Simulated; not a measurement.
# K2ZrSi3O9 (Wadeite): the cost of one run

Method: DFT, PBE, plane-wave PAW, default files, scalar-relativistic.

## Step 1: The system as given

The structure is hexagonal, space group P6_3/m (No. 176). Conventional cell: a = 6.936 Å, b = 6.936 Å, c = 10.182 Å, α = 90.00°, β = 90.00°, γ = 120.00°. K (site symmetry 3) has 9 O at 2.78 to 3.25 Å as nearest neighbours. Zr (site symmetry -3) has 6 O at 2.09 Å as nearest neighbours. Si (site symmetry m) is surrounded by 4 O at 1.61 to 1.66 Å. O (site symmetry m) has 2 Si at 1.66 Å as nearest neighbours. O (site symmetry 1) is surrounded by 1 Si at 1.61 Å and 1 Zr at 2.09 Å.

As a file:

```cif
data_structure
_symmetry_space_group_name_H-M 'P6_3/m'
_symmetry_Int_Tables_number 176
_cell_length_a 6.9360
_cell_length_b 6.9360
_cell_length_c 10.1822
_cell_angle_alpha 90.000
_cell_angle_beta 90.000
_cell_angle_gamma 120.000
_cell_volume 424.22
loop_
_atom_site_label
_atom_site_type_symbol
_atom_site_symmetry_multiplicity
_atom_site_Wyckoff_symbol
_atom_site_fract_x
_atom_site_fract_y
_atom_site_fract_z
_atom_site_occupancy
K1 K 4 f 0.33333 0.66667 0.05470 1
Zr1 Zr 2 b 0.00000 0.00000 0.00000 1
Si1 Si 6 h 0.38591 0.26409 0.25000 1
O1 O 6 h 0.48078 0.08746 0.25000 1
O2 O 12 i 0.25448 0.24301 0.11550 1
```

The earlier run gave: gap on the mesh 5.02 eV, largest force 0.001 eV/Å, pressure 2.7 GPa.

Site by site (atoms counted from 1):

| site | atoms | first shell | V_zz (10²¹ V/m²) | η | C_Q (MHz) |
| --- | --- | --- | --- | --- | --- |
| K | 1, 2, 3, 4 | 12 O at 2.78–3.46 Å | 2.82 | 0.00 | 4.11 (³⁹K) |
| Zr | 5, 6 | 6 O at 2.09 Å | -0.24 | 0.00 | 1.02 (⁹¹Zr) |
| Si | 7, 8, 9, 10, … | 4 O at 1.61–1.66 Å | 3.13 | 0.95 | – |
| O13 | 13, 14, 15, 16, … | 2 Si at 1.66 Å, angle 133°; also 2 K at 3.25 Å | 7.84 | 0.41 | -4.85 (¹⁷O) |
| O19 | 19, 20, 21, 22, … | 1 Si at 1.61 Å, 1 Zr at 2.09 Å, angle 140°; also 2 K at 2.78–3.13 Å | 4.98 | 0.13 | -3.08 (¹⁷O) |

V_zz is the principal component of the electric field gradient with the largest magnitude, η = (V_xx − V_yy)/V_zz and C_Q = eQV_zz/h. Quadrupole moments are those of Pyykkö's year-2017 table. A dash under C_Q marks elements without a common quadrupolar isotope.

## Step 2: Z stretched by -4 %

input.yaml

```yaml
crystal:
  lattice:
    - [6.936, 0.0, 0.0]
    - [-3.468, 6.0067522006, 0.0]
    - [0.0, 0.0, 9.774912]
  atoms:
    - { symbol: K, position: [0.3333333333, 0.6666666667, 0.054704619] }
    - { symbol: K, position: [0.6666666667, 0.3333333333, 0.554704619] }
    - { symbol: K, position: [0.6666666667, 0.3333333333, 0.945295381] }
    - { symbol: K, position: [0.3333333333, 0.6666666667, 0.445295381] }
    - { symbol: Zr, position: [0.0, 0.0, 0.0] }
    - { symbol: Zr, position: [0.0, 0.0, 0.5] }
    - { symbol: Si, position: [0.3859122538, 0.2640874882, 0.25] }
    - { symbol: Si, position: [0.1218247657, 0.3859122538, 0.75] }
    - { symbol: Si, position: [0.7359125118, 0.1218247657, 0.25] }
    - { symbol: Si, position: [0.6140877462, 0.7359125118, 0.75] }
    - { symbol: Si, position: [0.8781752343, 0.6140877462, 0.25] }
    - { symbol: Si, position: [0.2640874882, 0.8781752343, 0.75] }
    - { symbol: O, position: [0.4807754855, 0.0874576799, 0.25] }
    - { symbol: O, position: [0.3933178056, 0.4807754855, 0.75] }
    - { symbol: O, position: [0.9125423201, 0.3933178056, 0.25] }
    - { symbol: O, position: [0.5192245145, 0.9125423201, 0.75] }
    - { symbol: O, position: [0.6066821944, 0.5192245145, 0.25] }
    - { symbol: O, position: [0.0874576799, 0.6066821944, 0.75] }
    - { symbol: O, position: [0.2544773114, 0.243013717, 0.1154989883] }
    - { symbol: O, position: [0.0114635944, 0.2544773114, 0.6154989883] }
    - { symbol: O, position: [0.756986283, 0.0114635944, 0.1154989883] }
    - { symbol: O, position: [0.7455226886, 0.756986283, 0.6154989883] }
    - { symbol: O, position: [0.9885364056, 0.7455226886, 0.1154989883] }
    - { symbol: O, position: [0.243013717, 0.9885364056, 0.6154989883] }
    - { symbol: O, position: [0.7455226886, 0.756986283, 0.8845010117] }
    - { symbol: O, position: [0.9885364056, 0.7455226886, 0.3845010117] }
    - { symbol: O, position: [0.243013717, 0.9885364056, 0.8845010117] }
    - { symbol: O, position: [0.2544773114, 0.243013717, 0.3845010117] }
    - { symbol: O, position: [0.0114635944, 0.2544773114, 0.8845010117] }
    - { symbol: O, position: [0.756986283, 0.0114635944, 0.3845010117] }
kpoints:
  mp_grid: { grid: [4, 4, 3] }
scf:
  occupations: { method: fermi_dirac, width: 0.02 }
hamiltonian:
  xc: pbe
  pseudopotentials: { kind: paw }
output:
  forces: true
  stress: true
  populations: true
  efg:
    quadrupole_moments_barn: { K: 0.0603, Zr: -0.176, O: -0.02558 }
    contact_densities: true
```

On the command line:

```console
$ dft run input.yaml --threads 1 --pin off --max-ram 3072MiB --backend cpu --events-out ev --progress --plain --runs-dir out
```

What time and memory should one allow on 1 thread of Arm Neoverse V1, shared host?

About 46 s, with a peak of 0.88 GiB.
